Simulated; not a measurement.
I need a single point in a Gaussian basis of C₂H₆AlN, SMILES C=[C](N)[AlH2]. Use the program through its Python package. Use: PBE0, def2-TZVP basis, multiplicity 1.

`c2h6aln.xyz`
```text
10

C    -1.27690   -0.26200   -0.63870
C    -0.10240   -0.18360   -0.13410
N     0.77710   -1.26310   -0.35500
Al    0.55430    1.39280    0.92950
H    -1.65120   -1.07400   -1.25330
H    -2.01950    0.61580   -0.49890
H     1.79790   -1.23200    0.06920
H     0.57100   -2.08580   -0.90630
H     1.95560    1.43970    1.59410
H    -0.52260    2.60100    1.19640
```

`run_energy.py`:
```python
import warnings

import dft as az


def main() -> None:
    warnings.simplefilter("ignore", az.DeckWarning)

    mol = az.Crystal.molecule_from_extxyz("c2h6aln.xyz")

    calculation = mol.calculation()
    calculation = calculation.basis(gaussian="def2-TZVP")
    calculation = calculation.functional("PBE0")
    out = calculation.run(threads=1)
    report = out.report

    print(f"E = {report['free_energy_ev']:.6f} eV = {report['free_energy_ev'] / 27.211386246:.7f} Ha")
    print("converged:", report["converged"], " doubts:", report["published_state_doubts"] or "none")


if __name__ == "__main__":
    main()
```

```console
$ python run_energy.py
E = -10251.032687 eV = -376.7185029 Ha
converged: True  doubts: none
```

Caveats:
- Total energies depend on the basis set; only differences at equal settings carry meaning.
- The geometry is a force-field or estimated start, not a minimum of this method, and the basis set is short of its limit.
- Hardware and time: 4.4 s on 1 thread of Arm Neoverse V1 (shared host), peak memory 0.3 GiB.

(Lines on the test bed's own set-up are left out of the output.)
